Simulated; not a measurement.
# RbYSc: a trial structure relaxed, part 2 of 3

The task: take a trial cell of RbYSc to zero force and stress.

DFT PBE, scalar-relativistic, plane waves, PAW. Earlier steps stand in the parts before.

## Step 3: Rough relaxation on the coarse mesh

input.yaml

```yaml
crystal:
  lattice:
    - [4.44617761, 0.0, 0.0]
    - [0.0, 4.44617761, 0.0]
    - [0.0, 0.0, 5.19694429]
  atoms:
    - { symbol: Rb, position: [0.0, 0.0, 0.0] }
    - { symbol: "Y", position: [0.5, 0.5, 0.5] }
    - { symbol: Sc, position: [0.5, 0.5, 0.0] }
basis:
  ecutwfc: 420
kpoints:
  mp_grid: { grid: [4, 4, 4] }
hamiltonian:
  xc: pbe
scf:
  occupations: { method: gaussian, width: 0.1 }
  lower_state_search: "off"
output:
  forces: true
  stress: true
  eigenvalues: true
relax:
  adjacent_minimum: "off"
  f_tol: 0.04
  max_steps: 70
  cell: { stress_tol: 0.4 }
```

Run with:

```
> dft run input.yaml --threads 1 --pin off --max-ram 2560MiB --backend cpu --events-out ev --progress --plain --runs-dir out
```

What it wrote:

```text
Warning: RAYON_NUM_THREADS=1 ignored (pool sized by the plan → 1); use --threads N
Engine: dft, aarch64-unknown-linux-gnu
Pseudopotentials: kind: paw
Pseudopotential: Rb, paw, valence charge 9, recommended cutoff 420 eV (normal), Rb.paw
Pseudopotential: Y, paw, valence charge 11, recommended cutoff 420 eV (normal), Y.paw
Pseudopotential: Sc, paw, valence charge 11, recommended cutoff 420 eV (normal), Sc.paw
Functional definition: PBE
  parameter kappa = 0.804
  parameter beta = 0.06672455060314922
  exchange = pbe_x(kappa = kappa, mu = beta*pi^2/3)
  correlation = pbe_c(beta = beta)
Crystal: 3 atoms, lattice volume = 102.736 Å³
Basis set: ecut = 420 eV, 2009 PW (Γ), exchange–correlation on 60×60×72 points (8 copies of the dense FFT grid, shifted against one another)
Bands: 20, of which v1, the nominal top of the filled ones, is band 16 counted from 1 (15 counted from 0)
Symmetry: 16 space group operations
Space group: P4/mmm (ITA 123), of the structure as read, at distance tolerance 4.7e-5 Å
k-points: 18 of 64
Non-local potential: Rb, projectors of the file, l = 0: 3, l = 1: 2, l = 2: 2
Non-local potential: Y, projectors of the file, l = 0: 3, l = 1: 2, l = 2: 2, l = 3: 1
Non-local potential: Sc, projectors of the file, l = 0: 3, l = 1: 2, l = 2: 3, l = 3: 1
PAW form: soft (Blöchl's): semilocal exchange-correlation on the pseudo side does not see the compensation charge
PAW one-centre angular grid: Rb, 110 points (default); XC on 64 Gauss nodes
PAW one-centre angular grid: Y, 590 points (default); XC on 64 Gauss nodes
PAW one-centre angular grid: Sc, 590 points (default); XC on 64 Gauss nodes
Initial density: superposition of atomic densities (neutral atoms: chi_scale 0, normalization atom), corrected by the library's trained network
Initial wavefunctions: pseudopotential atomic-orbital guess
Functional: x = pbe(κ = 0.804, μ = 0.2195149727645171), c = pbe(β = 0.06672455060314922)
SCF iter   1: F=—  HF=-9247.156644 eV  |F-HF|=—  |Δ(HF+E_count)|=         —  Δρ=7.17e-3  dr2=6.81e-2  ethr=1.77e-3  ⟨swp⟩=5.0  Hψ=1747  notcnv=0
preconditioner: auto → Kerker (q_TF=auto, 2.234 Å⁻¹)  [metal: Δε(μ)=0.014 eV  Ē_g=7.018 eV  σ=0.100 eV  W_gap=0.08  n_scr=18 (ndim 8)  ℏωp=13.2 eV  f_vac=0.000  D(μ)=4.98/eV (n_scr^D=40)]
SCF iter   2: F=—  HF=-9247.147807 eV  |F-HF|=—  |Δ(HF+E_count)|=   8.84e-3  Δρ=3.34e-3  dr2=8.95e-3  ethr=2.20e-4  ⟨swp⟩=2.0  Hψ=589  notcnv=0  defer=1
SCF iter   3: F=—  HF=-9247.147792 eV  |F-HF|=—  |Δ(HF+E_count)|=   1.53e-5  Δρ=1.77e-3  dr2=2.53e-3  ethr=2.89e-5  ⟨swp⟩=2.0  Hψ=395  notcnv=0  defer=1
SCF iter   4: F=—  HF=-9247.148265 eV  |F-HF|=—  |Δ(HF+E_count)|=   4.73e-4  Δρ=5.08e-4  dr2=5.03e-4  ethr=8.17e-6  ⟨swp⟩=2.1  Hψ=428  notcnv=0  defer=1
SCF iter   5: F=—  HF=-9247.148291 eV  |F-HF|=—  |Δ(HF+E_count)|=   2.59e-5  Δρ=9.43e-5  dr2=9.53e-6  ethr=1.62e-6  ⟨swp⟩=2.0  Hψ=411  notcnv=0  defer=1
SCF iter   6: F=—  HF=-9247.148269 eV  |F-HF|=—  |Δ(HF+E_count)|=   2.21e-5  Δρ=2.34e-5  dr2=4.82e-7  ethr=3.07e-8  ⟨swp⟩=2.7  Hψ=644  notcnv=0  defer=1
SCF iter   7: F=-9247.148269 eV  HF=-9247.148269 eV  |F-HF|=7.15e-9  |Δ(HF+E_count)|=   1.71e-7  Δρ=4.40e-6  dr2=3.02e-8  ethr=3.23e-10  ⟨swp⟩=6.3  Hψ=1614  notcnv=0
SCF 1 converged in 7 iterations: F = -9247.148269 eV  dr2 = 3.02e-8
relax step   1: F+E_penalty+E_count = -9247.14826900 eV  Δ(F+E_penalty+E_count) = +0.000e0 eV  max|allowed force component| = 3.155e-29 eV/Å  Δτ_max = 0.0000 Å  P = +6.038 GPa  Ω = 102.736 Å³  (7 SCF iters, dr2 threshold 1.00e-7 eV, accepted)
Crystal: 3 atoms, lattice volume = 110.824 Å³
Basis set: ecut = 420 eV, 2163 PW (Γ), exchange–correlation on 60×60×72 points (8 copies of the dense FFT grid, shifted against one another)
Initial density: handed on by an earlier stage of this run
Initial wavefunctions: those handed on with the density
iter 1 solved again at ethr=5.91e-4 eV; its pass at ethr=3.10e-3 eV (dr2=1.83e-1 eV) is discarded
SCF iter   1: F=—  HF=-9247.523501 eV  |F-HF|=—  |Δ(HF+E_count)|=         —  Δρ=7.97e-3  dr2=1.85e-1  ethr=5.91e-4  ⟨swp⟩=1.0  Hψ=2125  notcnv=0
preconditioner: auto → Kerker (q_TF=auto, 2.206 Å⁻¹)  [metal: Δε(μ)=0.067 eV  Ē_g=7.084 eV  σ=0.100 eV  W_gap=0.35  n_scr=18 (ndim 8)  ℏωp=12.7 eV  f_vac=0.000  D(μ)=4.52/eV (n_scr^D=36)]
SCF iter   2: F=—  HF=-9247.494812 eV  |F-HF|=—  |Δ(HF+E_count)|=   2.87e-2  Δρ=3.11e-3  dr2=2.57e-2  ethr=5.91e-4  ⟨swp⟩=2.1  Hψ=482  notcnv=0
SCF iter   3: F=—  HF=-9247.490268 eV  |F-HF|=—  |Δ(HF+E_count)|=   4.54e-3  Δρ=1.55e-3  dr2=7.62e-3  ethr=8.29e-5  ⟨swp⟩=2.0  Hψ=461  notcnv=0
SCF iter   4: F=—  HF=-9247.488990 eV  |F-HF|=—  |Δ(HF+E_count)|=   1.28e-3  Δρ=8.42e-4  dr2=1.42e-3  ethr=2.46e-5  ⟨swp⟩=2.0  Hψ=395  notcnv=0
SCF iter   5: F=—  HF=-9247.488741 eV  |F-HF|=—  |Δ(HF+E_count)|=   2.49e-4  Δρ=2.40e-4  dr2=8.89e-5  ethr=4.60e-6  ⟨swp⟩=2.4  Hψ=595  notcnv=0
SCF iter   6: F=—  HF=-9247.488843 eV  |F-HF|=—  |Δ(HF+E_count)|=   1.02e-4  Δρ=9.09e-5  dr2=2.18e-5  ethr=2.87e-7  ⟨swp⟩=1.9  Hψ=400  notcnv=0
SCF iter   7: F=—  HF=-9247.488844 eV  |F-HF|=—  |Δ(HF+E_count)|=   1.25e-6  Δρ=4.04e-5  dr2=2.14e-6  ethr=7.04e-8  ⟨swp⟩=2.3  Hψ=437  notcnv=0
SCF iter   8: F=-9247.488844 eV  HF=-9247.488844 eV  |F-HF|=7.94e-9  |Δ(HF+E_count)|=   2.75e-7  Δρ=7.18e-6  dr2=9.03e-8  ethr=9.68e-10  ⟨swp⟩=4.2  Hψ=1426  notcnv=0
the search or the solves at the SCF's close seem to have found levels that the self-consistency loop had missed (the run counts 1). By its estimate they hold under 1e-12 electrons; where the run keeps them, the occupations were computed again with them
SCF 2 converged in 8 iterations: F = -9247.488844 eV  dr2 = 9.03e-8
relax step   2: F+E_penalty+E_count = -9247.48884428 eV  Δ(F+E_penalty+E_count) = -3.406e-1 eV  max|allowed force component| = 6.515e-29 eV/Å  Δτ_max = 0.0000 Å  P = +3.572 GPa  Ω = 110.824 Å³  energy of the carried Pulay correction = -3.810e-4 eV  (8 SCF iters, dr2 threshold 3.00e-7 eV, accepted)
Crystal: 3 atoms, lattice volume = 119.647 Å³
Basis set: ecut = 420 eV, 2347 PW (Γ), exchange–correlation on 60×60×72 points (8 copies of the dense FFT grid, shifted against one another)
iter 1 solved again at ethr=6.87e-4 eV; its pass at ethr=3.10e-3 eV (dr2=2.13e-1 eV) is discarded
SCF iter   1: F=—  HF=-9247.728340 eV  |F-HF|=—  |Δ(HF+E_count)|=         —  Δρ=8.42e-3  dr2=2.14e-1  ethr=6.87e-4  ⟨swp⟩=1.0  Hψ=2087  notcnv=0
preconditioner: auto → Kerker (q_TF=auto, 2.178 Å⁻¹)  [metal: Δε(μ)=0.065 eV  Ē_g=1.760 eV  σ=0.100 eV  W_gap=0.35  n_scr=18 (ndim 8)  ℏωp=9.0 eV  f_vac=0.000  D(μ)=6.16/eV (n_scr^D=56)]
SCF iter   2: F=—  HF=-9247.696239 eV  |F-HF|=—  |Δ(HF+E_count)|=   3.21e-2  Δρ=3.13e-3  dr2=2.75e-2  ethr=6.87e-4  ⟨swp⟩=2.4  Hψ=490  notcnv=0
SCF iter   3: F=—  HF=-9247.692093 eV  |F-HF|=—  |Δ(HF+E_count)|=   4.15e-3  Δρ=1.58e-3  dr2=6.82e-3  ethr=8.86e-5  ⟨swp⟩=1.7  Hψ=390  notcnv=0
SCF iter   4: F=—  HF=-9247.690790 eV  |F-HF|=—  |Δ(HF+E_count)|=   1.30e-3  Δρ=5.96e-4  dr2=1.12e-3  ethr=2.20e-5  ⟨swp⟩=2.0  Hψ=422  notcnv=0
SCF iter   5: F=—  HF=-9247.690614 eV  |F-HF|=—  |Δ(HF+E_count)|=   1.76e-4  Δρ=2.00e-4  dr2=9.45e-5  ethr=3.62e-6  ⟨swp⟩=2.1  Hψ=446  notcnv=0
SCF iter   6: F=—  HF=-9247.690856 eV  |F-HF|=—  |Δ(HF+E_count)|=   2.42e-4  Δρ=7.21e-5  dr2=1.07e-5  ethr=3.05e-7  ⟨swp⟩=2.2  Hψ=493  notcnv=0
SCF iter   7: F=—  HF=-9247.690858 eV  |F-HF|=—  |Δ(HF+E_count)|=   2.01e-6  Δρ=2.40e-5  dr2=1.28e-6  ethr=3.46e-8  ⟨swp⟩=2.1  Hψ=444  notcnv=0
SCF iter   8: F=-9247.690858 eV  HF=-9247.690858 eV  |F-HF|=1.33e-8  |Δ(HF+E_count)|=   8.00e-8  Δρ=5.45e-6  dr2=6.00e-8  ethr=9.68e-10  ⟨swp⟩=5.3  Hψ=1516  notcnv=0
SCF 3 converged in 8 iterations: F = -9247.690858 eV  dr2 = 6.00e-8
relax step   3: F+E_penalty+E_count = -9247.69085788 eV  Δ(F+E_penalty+E_count) = -2.020e-1 eV  max|allowed force component| = 2.015e-28 eV/Å  Δτ_max = 0.0000 Å  P = +2.117 GPa  Ω = 119.647 Å³  energy of the carried Pulay correction = -7.457e-4 eV  (8 SCF iters, dr2 threshold 3.00e-7 eV, accepted)
Crystal: 3 atoms, lattice volume = 131.930 Å³
Basis set: ecut = 420 eV, 2563 PW (Γ), exchange–correlation on 60×60×72 points (8 copies of the dense FFT grid, shifted against one another)
iter 1 solved again at ethr=5.74e-4 eV; its pass at ethr=3.10e-3 eV (dr2=1.78e-1 eV) is discarded
SCF iter   1: F=—  HF=-9247.845038 eV  |F-HF|=—  |Δ(HF+E_count)|=         —  Δρ=7.07e-3  dr2=1.78e-1  ethr=5.74e-4  ⟨swp⟩=1.0  Hψ=2101  notcnv=0
preconditioner: auto → Kerker (q_TF=auto, 2.143 Å⁻¹)  [metal: Δε(μ)=0.027 eV  Ē_g=1.665 eV  σ=0.100 eV  W_gap=0.15  n_scr=20 (ndim 8)  ℏωp=8.6 eV  f_vac=0.000  D(μ)=5.80/eV (n_scr^D=40)]
SCF iter   2: F=—  HF=-9247.820521 eV  |F-HF|=—  |Δ(HF+E_count)|=   2.45e-2  Δρ=3.00e-3  dr2=2.73e-2  ethr=5.74e-4  ⟨swp⟩=2.6  Hψ=498  notcnv=0
SCF iter   3: F=—  HF=-9247.816953 eV  |F-HF|=—  |Δ(HF+E_count)|=   3.57e-3  Δρ=1.50e-3  dr2=9.06e-3  ethr=8.80e-5  ⟨swp⟩=2.0  Hψ=475  notcnv=0
SCF iter   4: F=—  HF=-9247.815427 eV  |F-HF|=—  |Δ(HF+E_count)|=   1.53e-3  Δρ=7.27e-4  dr2=1.41e-3  ethr=2.92e-5  ⟨swp⟩=2.0  Hψ=405  notcnv=0
SCF iter   5: F=—  HF=-9247.815186 eV  |F-HF|=—  |Δ(HF+E_count)|=   2.40e-4  Δρ=2.17e-4  dr2=1.28e-4  ethr=4.55e-6  ⟨swp⟩=2.0  Hψ=468  notcnv=0
SCF iter   6: F=—  HF=-9247.815538 eV  |F-HF|=—  |Δ(HF+E_count)|=   3.52e-4  Δρ=7.40e-5  dr2=1.75e-5  ethr=4.14e-7  ⟨swp⟩=1.1  Hψ=363  notcnv=0
SCF iter   7: F=—  HF=-9247.815542 eV  |F-HF|=—  |Δ(HF+E_count)|=   3.22e-6  Δρ=2.47e-5  dr2=1.39e-6  ethr=5.65e-8  ⟨swp⟩=2.1  Hψ=421  notcnv=0
SCF iter   8: F=-9247.815542 eV  HF=-9247.815542 eV  |F-HF|=3.16e-8  |Δ(HF+E_count)|=   5.56e-7  Δρ=7.31e-6  dr2=1.28e-7  ethr=9.68e-10  ⟨swp⟩=5.6  Hψ=1526  notcnv=0
SCF 4 converged in 8 iterations: F = -9247.815542 eV  dr2 = 1.28e-7
relax step   4: F+E_penalty+E_count = -9247.81554218 eV  Δ(F+E_penalty+E_count) = -1.247e-1 eV  max|allowed force component| = 6.245e-30 eV/Å  Δτ_max = 0.0000 Å  P = +0.635 GPa  Ω = 131.930 Å³  energy of the carried Pulay correction = -1.196e-3 eV  (8 SCF iters, dr2 threshold 3.00e-7 eV, accepted)
Crystal: 3 atoms, lattice volume = 137.951 Å³
Basis set: ecut = 420 eV, 2669 PW (Γ), exchange–correlation on 60×60×72 points (8 copies of the dense FFT grid, shifted against one another)
iter 1 solved again at ethr=8.18e-5 eV; its pass at ethr=3.10e-3 eV (dr2=2.54e-2 eV) is discarded
SCF iter   1: F=—  HF=-9247.830720 eV  |F-HF|=—  |Δ(HF+E_count)|=         —  Δρ=2.49e-3  dr2=2.54e-2  ethr=8.18e-5  ⟨swp⟩=1.0  Hψ=2023  notcnv=0
preconditioner: auto → Kerker (q_TF=auto, 2.127 Å⁻¹)  [metal: Δε(μ)=0.011 eV  Ē_g=1.590 eV  σ=0.100 eV  W_gap=0.06  n_scr=20 (ndim 8)  ℏωp=8.4 eV  f_vac=0.000  D(μ)=6.15/eV (n_scr^D=56)]
SCF iter   2: F=—  HF=-9247.827617 eV  |F-HF|=—  |Δ(HF+E_count)|=   3.10e-3  Δρ=1.25e-3  dr2=4.27e-3  ethr=8.18e-5  ⟨swp⟩=2.0  Hψ=462  notcnv=0
SCF iter   3: F=—  HF=-9247.827071 eV  |F-HF|=—  |Δ(HF+E_count)|=   5.46e-4  Δρ=6.01e-4  dr2=1.76e-3  ethr=1.38e-5  ⟨swp⟩=2.0  Hψ=410  notcnv=0
SCF iter   4: F=—  HF=-9247.826790 eV  |F-HF|=—  |Δ(HF+E_count)|=   2.81e-4  Δρ=2.62e-4  dr2=2.27e-4  ethr=5.66e-6  ⟨swp⟩=2.0  Hψ=395  notcnv=0
SCF iter   5: F=—  HF=-9247.827097 eV  |F-HF|=—  |Δ(HF+E_count)|=   3.07e-4  Δρ=8.59e-5  dr2=2.21e-5  ethr=7.34e-7  ⟨swp⟩=2.4  Hψ=465  notcnv=0
SCF iter   6: F=—  HF=-9247.827098 eV  |F-HF|=—  |Δ(HF+E_count)|=   1.38e-6  Δρ=3.47e-5  dr2=3.62e-6  ethr=7.12e-8  ⟨swp⟩=2.3  Hψ=450  notcnv=0
SCF iter   7: F=—  HF=-9247.827099 eV  |F-HF|=—  |Δ(HF+E_count)|=   5.28e-7  Δρ=1.19e-5  dr2=3.97e-7  ethr=1.17e-8  ⟨swp⟩=2.0  Hψ=412  notcnv=0
SCF iter   8: F=-9247.827099 eV  HF=-9247.827099 eV  |F-HF|=5.15e-9  |Δ(HF+E_count)|=   7.37e-8  Δρ=2.76e-6  dr2=1.93e-8  ethr=9.68e-10  ⟨swp⟩=5.1  Hψ=1410  notcnv=0
SCF 5 converged in 8 iterations: F = -9247.827099 eV  dr2 = 1.93e-8
relax step   5: F+E_penalty+E_count = -9247.82709864 eV  Δ(F+E_penalty+E_count) = -1.156e-2 eV  max|allowed force component| = 6.311e-30 eV/Å  Δτ_max = 0.0000 Å  P = -0.072 GPa  Ω = 137.951 Å³  energy of the carried Pulay correction = -1.392e-3 eV  (8 SCF iters, dr2 threshold 3.00e-7 eV, accepted)
Basis set: ecut = 420 eV, 2669 PW (Γ), exchange–correlation on 64×64×90 points (8 copies of the dense FFT grid, shifted against one another)
Initial wavefunctions: pseudopotential atomic-orbital guess (no wavefunctions were taken with the density)
iter 1 solved again at ethr=2.82e-7 eV; its pass at ethr=3.10e-3 eV (dr2=8.73e-5 eV) is discarded
SCF iter   1: F=—  HF=-9247.831169 eV  |F-HF|=—  |Δ(HF+E_count)|=         —  Δρ=2.32e-4  dr2=1.19e-5  ethr=2.82e-7  ⟨swp⟩=3.1  Hψ=2634  notcnv=0
preconditioner: auto → Kerker (q_TF=auto, 2.127 Å⁻¹)  [metal: Δε(μ)=0.031 eV  Ē_g=1.579 eV  σ=0.100 eV  W_gap=0.17  n_scr=20 (ndim 8)  ℏωp=8.4 eV  f_vac=0.000  D(μ)=6.11/eV (n_scr^D=48)]
SCF iter   2: F=—  HF=-9247.831193 eV  |F-HF|=—  |Δ(HF+E_count)|=   2.42e-5  Δρ=1.20e-4  dr2=4.81e-6  ethr=3.82e-8  ⟨swp⟩=2.0  Hψ=580  notcnv=0
SCF iter   3: F=—  HF=-9247.831205 eV  |F-HF|=—  |Δ(HF+E_count)|=   1.15e-5  Δρ=3.89e-5  dr2=1.81e-6  ethr=1.55e-8  ⟨swp⟩=2.1  Hψ=446  notcnv=0
SCF iter   4: F=—  HF=-9247.831202 eV  |F-HF|=—  |Δ(HF+E_count)|=   2.64e-6  Δρ=6.10e-6  dr2=3.65e-8  ethr=5.84e-9  ⟨swp⟩=2.0  Hψ=406  notcnv=0
SCF iter   5: F=—  HF=-9247.831202 eV  |F-HF|=—  |Δ(HF+E_count)|=   1.91e-8  Δρ=1.09e-6  dr2=5.50e-9  ethr=1.18e-10  ⟨swp⟩=2.0  Hψ=565  notcnv=0
SCF iter   6: F=—  HF=-9247.831202 eV  |F-HF|=—  |Δ(HF+E_count)|=  6.55e-11  Δρ=6.76e-7  dr2=1.93e-9  ethr=6.19e-12  ⟨swp⟩=4.0  Hψ=1153  notcnv=0
SCF iter   7: F=-9247.831202 eV  HF=-9247.831202 eV  |F-HF|=2.00e-11  |Δ(HF+E_count)|=  1.18e-10  Δρ=1.72e-7  dr2=1.25e-10  ethr=6.19e-12  ⟨swp⟩=4.0  Hψ=1060  notcnv=0
SCF 6 converged in 7 iterations: F = -9247.831202 eV  dr2 = 1.25e-10
relax step   6: F+E_penalty+E_count = -9247.83120196 eV  Δ(F+E_penalty+E_count) = -4.103e-3 eV  max|allowed force component| = 5.193e-30 eV/Å  Δτ_max = 0.0000 Å  P = -0.018 GPa  Ω = 137.951 Å³  stress off target by 2.67e-2 GPa  SCF on the basis re-selected at this cell (its energy is not comparable with the rows above)  (7 SCF iters)
basis re-selected at this cell: Δ(F+E_penalty+E_count) = -4.103e-3 eV, ΔP = +0.054 GPa vs the last step (what re-selecting the basis moved, of the pressure what is left beyond the Pulay correction that the steps carried, after the strain that the cell walked since its last selection, with what the two solves' SCF thresholds leave and, on support functions, any second-order correction that the steps lacked; it is no measure of the basis error at this ecutwfc). The dense FFT grid was sized anew with the basis: this SCF ran on 32×32×45 points, the steps before it on 30×30×36, so part of this shift can come from that change (see relax.cell in the input reference). This SCF's stress stands 2.67e-2 GPa from its target on what of the cell is left free (relax.cell.stress_tol is 4.00e-1 GPa) and its largest allowed force component is 5.19e-30 eV/Å (relax.f_tol is 4.00e-2 eV/Å): within both
SCF converged after 7 iterations
Free energy (F): -9247.831202 eV
Harris-Foulkes:  -9247.831202 eV  (|F-HF|=2.00e-11)
Internal energy: -9247.800657 eV  (E = F + TS)
E sigma→0 (E₀):  -9247.815929 eV
Entropy (-TS):   -0.030545 eV (-10.182 meV/atom)
Fermi energy:    4.917287 eV
--- Per-component energies (eV) ---
  E_band       = -480.255129
  E_kinetic    = 754.120130
  E_local      = -2628.660240  (includes V_loc(G=0)·N_el)
  E_nonlocal   = 310.525350
  E_hartree    = 875.477001
  E_xc         = -403.878019
  E_vxc        = -459.357483  (∫ρ·V_xc dr)
  E_paw        = -6399.885232  (= ΣΔE_a)
  E_vpaw       = -207.837144  (= ΣTr[D̂ρ^β])
  E_aug_tail   = 0.000013  (compensation charges beyond the density's cutoff)
  E_ewald      = -1755.499658
  E_smearing   = -0.030545  (= −TS)
  E_closure    = 0.000000  (closes the sum)
  Σ components = -9247.831202   (vs F -9247.831202, Δ=0.00e0)
--- Forces (eV/Å), atoms counted from 1 ---
  atom   1  Rb    -0.00000000     0.00000000     0.00000000
  atom   2  Y     -0.00000000    -0.00000000     0.00000000
  atom   3  Sc    -0.00000000     0.00000000     0.00000000
  max |Σ_I F_I| component: 1.64e-29 eV/Å
--- Stress (GPa, compression-positive) ---
       -0.013171       0.000000       0.000000
        0.000000      -0.013171       0.000000
        0.000000       0.000000      -0.026692
  P = ⅓ Tr σ = -0.0177 GPa (-0.177 kbar)
--- Band table (eV; the first three rows and the last of 18) ---
  k-point 0: bands = ["-45.1305", "-38.7362", "-23.8791", "-23.8791", "-23.6355", "-22.6350", "-18.7486", "-18.7486", "-18.5379", "-6.8475", "-6.8475", "-6.6593", "1.5570", "4.4434", "4.5407", "4.9703", "4.9788", "4.9788", "5.6101", "6.1504"]
  k-point 1: bands = ["-45.1305", "-38.7365", "-23.8790", "-23.8790", "-23.6272", "-22.6350", "-18.7488", "-18.7488", "-18.5549", "-6.8474", "-6.8474", "-6.6653", "1.9138", "4.1091", "4.5740", "4.9428", "5.2392", "5.2392", "5.6475", "5.9038"]
  k-point 2: bands = ["-45.1304", "-38.7368", "-23.8789", "-23.8789", "-23.6189", "-22.6350", "-18.7491", "-18.7491", "-18.5719", "-6.8474", "-6.8474", "-6.6714", "2.7284", "3.0185", "4.7649", "5.6048", "5.6879", "5.8050", "5.8050", "5.8266"]
  k-point 17: bands = ["-45.1302", "-38.7362", "-23.8818", "-23.8818", "-23.6185", "-22.6279", "-18.7596", "-18.7596", "-18.5699", "-6.9531", "-6.9531", "-6.6416", "4.7333", "4.7787", "4.7787", "5.1772", "5.1772", "5.2015", "5.4799", "5.5664"]
--- Relaxed structure (5 steps of the walk, 5 accepted, 1 SCFs on fresh bases) ---
  F+E_penalty+E_count = -9247.83120196 eV   max|allowed force component| = 5.193e-30 eV/Å   (the final SCF, on the basis selected at the relaxed cell)
  cell:  # Å, volume = 137.9510 Å³
    - [4.761972316172873, -7.313300054727058e-34, 0.0]
    - [-1.8283250136817646e-33, 4.761972316172873, 0.0]
    - [0.0, 0.0, 6.083464694233824]
  atoms:
    - { symbol: Rb, position: [-9.263984857503917e-36, 7.05021678653266e-38, 0.0] }
    - { symbol: Y, position: [0.5, 0.5, 0.5] }
    - { symbol: Sc, position: [0.5, 0.5, 0.0] }
```

It took 18 s on 1 thread of Arm Neoverse V1, shared host; peak memory 0.4 GiB.

The steps of the relaxation:

| step | E - E(step 1) (eV/cell) | largest force component (eV/Å) | pressure (GPa) | volume (Å³) |
| --- | --- | --- | --- | --- |
| 1 | 0.0000 | 0.0000 | 6.04 | 102.74 |
| 2 | -0.3406 | 0.0000 | 3.57 | 110.82 |
| 3 | -0.5426 | 0.0000 | 2.12 | 119.65 |
| 4 | -0.6673 | 0.0000 | 0.63 | 131.93 |
| 5 | -0.6788 | 0.0000 | -0.07 | 137.95 |
| 6 | -0.6829 | 0.0000 | -0.02 | 137.95 |

Step 1 is the start. Step 6 repeats the geometry before it on a plane-wave basis chosen anew for that cell, so its energy need not be comparable with the rows above.

|  | before | after | change |
| --- | --- | --- | --- |
| a (Å) | 4.446 | 4.762 | +7.1 % |
| b (Å) | 4.446 | 4.762 | +7.1 % |
| c (Å) | 5.197 | 6.083 | +17.1 % |
| volume (Å³/atom) | 34.25 | 45.98 | +34.3 % |
| shortest distance (Å) | 2.598 | 3.042 | +17.1 % |
| space group (0.01 Å) | P4/mmm | P4/mmm | same |

The run keeps the 16 symmetry operations of the start, so it could not have lowered the symmetry.

[end of part 2 of 3]
